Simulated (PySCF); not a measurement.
# One shape, several levels: C3H3BF2 (SMILES BC1C(F)=C1F)

Aim: a comparison of 3 runs (HF/STO-3G, HF/def2-SVP, HF/def2-TZVP) of C3H3BF2. 

The calculation is run with PySCF 2.14.0.

## Step 1: The system as given

C3H3BF2 has 9 atoms, charge 0, and is taken as a singlet. As SMILES, `BC1C(F)=C1F`. Geometry: relaxed at GFN2-xTB.

Bond lengths: B1–C2 1.547 Å, C2–C3 1.541 Å, C3–F4 1.314 Å, C2–C5 1.541 Å, C3–C5 1.280 Å, C5–F6 1.314 Å, B1–H7 1.168 Å, B1–H8 1.166 Å, C2–H9 1.091 Å. Some angles: B1–C2–C3 120.7°, B1–C2–C5 120.8°, C3–C2–C5 49.1°, C2–C3–F4 142.2°, C2–C3–C5 65.4°, F4–C3–C5 152.4°, C2–C5–C3 65.5°, C2–C5–F6 142.2°, C3–C5–F6 152.3°, B1–C2–H9 118.6°.

## Step 2: The energy at HF/STO-3G (run 1)

job.py

```python
# BC1C(F)=C1F
from pyscf import gto, scf

mol = gto.M(
    atom='''
B   -0.271850  -1.458000   0.029020
C   -0.345910   0.036940   0.418660
C   -0.111490   1.136730  -0.635650
F   -0.682030   1.732290  -1.658420
C    0.856020   0.972800   0.186280
F    2.043230   1.274550   0.661420
H    0.423150  -1.783900  -0.850860
H   -0.914140  -2.242110   0.606240
H   -0.997000   0.330700   1.243300
''',
    verbose=3,
    max_memory=1860,
    spin=0,
    basis='sto-3g',
)

mf = scf.RHF(mol)
mf.conv_tol = 1e-10
mf.kernel()
if not mf.converged:
    mf = mf.newton().run(mf.mo_coeff, mf.mo_occ)

etot = mf.e_tot
print('E = %.10f Eh' % etot)
```

Launch:

```bash
$ OMP_NUM_THREADS=1 python job.py
```

The log of the run:

```text
converged SCF energy = -334.258387438424
E = -334.2583874384 Eh
```

Wall time 1.9 s (1 thread of Intel Xeon at 2.50GHz (Skylake/Cascade Lake), shared host); peak memory 0.1 GiB.

## Step 3: A single-point energy at HF/def2-SVP (run 2)

run.py

```python
from pyscf import gto, scf

mol = gto.M(
    atom='''
B     -0.513722    -2.755221     0.054840
C     -0.653675     0.069806     0.791153
C     -0.210686     2.148108    -1.201204
F     -1.288850     3.273554    -3.133960
C      1.617643     1.838326     0.352018
F      3.861145     2.408550     1.249903
H      0.799638    -3.371082    -1.607892
H     -1.727474    -4.236974     1.145628
H     -1.884057     0.624932     2.349496
''',
    charge=0,
    max_memory=1860,
    unit='bohr',
    basis='def2-svp',
    verbose=4,
)

myscf = scf.RHF(mol)
myscf.conv_tol = 1e-10
myscf.kernel()
if not myscf.converged:
    myscf = myscf.newton().run(myscf.mo_coeff, myscf.mo_occ)

e_tot = myscf.e_tot
print(f'total energy: {e_tot:.8f} hartree')
```

Launch:

```bash
$ OMP_NUM_THREADS=1 python run.py
```

The log of the run:

```text
PySCF version 2.14.0

[... 65 lines left out ...]
converged SCF energy = -338.47890956892
total energy: -338.47890957 hartree
```

Run time: 5.4 s. Hardware: 1 thread of Intel Xeon at 2.50GHz (Skylake/Cascade Lake), shared host; peak memory 0.19 GiB.

## Step 4: The energy at HF/def2-TZVP (run 3)

job.py

```python
from pyscf import gto

mol = gto.Mole()
mol.atom = '''
B   -0.271850  -1.458000   0.029020
C   -0.345910   0.036940   0.418660
C   -0.111490   1.136730  -0.635650
F   -0.682030   1.732290  -1.658420
C    0.856020   0.972800   0.186280
F    2.043230   1.274550   0.661420
H    0.423150  -1.783900  -0.850860
H   -0.914140  -2.242110   0.606240
H   -0.997000   0.330700   1.243300
'''
mol.charge = 0
mol.max_memory = 1860
mol.verbose = 4
mol.basis = 'def2-tzvp'
mol.build()

mf = mol.RHF()
mf.conv_tol = 1e-10
mf.kernel()
if not mf.converged:
    mf = mf.newton().run(mf.mo_coeff, mf.mo_occ)

etot = mf.e_tot
print(f'total energy: {etot:.8f} hartree')
```

Launch:

```bash
$ OMP_NUM_THREADS=1 python job.py
```

The log of the run:

```text
PySCF version 2.14.0

[... 65 lines left out ...]
converged SCF energy = -338.885662723726
total energy: -338.88566272 hartree
```

Run time: 3.8 min. Hardware: 1 thread of Intel Xeon at 2.50GHz (Skylake/Cascade Lake), shared host; peak memory 0.13 GiB.

## Step 5: Overview of the runs

| run | level | energy (Eh) | dipole moment (D) | HOMO energy (eV) | LUMO energy (eV) | wall time |
| --- | --- | --- | --- | --- | --- | --- |
| 1 | HF/STO-3G | -334.258387 | 0.30 | -7.61 | 6.24 | 1.9 s |
| 2 | HF/def2-SVP | -338.478910 | 0.88 | -10.21 | 1.90 | 5.4 s |
| 3 | HF/def2-TZVP | -338.885663 | 0.88 | -10.12 | 1.62 | 3.8 min |

## Step 6: Summary of results

```
            quantity          value
 run 3: total energy  -338.88566 Eh
run 3: dipole moment         0.88 D
  run 3: HOMO energy      -10.12 eV
  run 3: LUMO energy        1.62 eV
run 3: HOMO–LUMO gap       11.74 eV
```

What this shows: The dipole moment (its size) runs from 0.30 D (HF/STO-3G) to 0.88 D (HF/def2-TZVP). The HOMO–LUMO gap runs from 11.74 eV (HF/def2-TZVP) to 13.84 eV (HF/STO-3G). In run 1 the basis is minimal, so the values are rough. All runs together took 4 min, the longest 3.8 min.
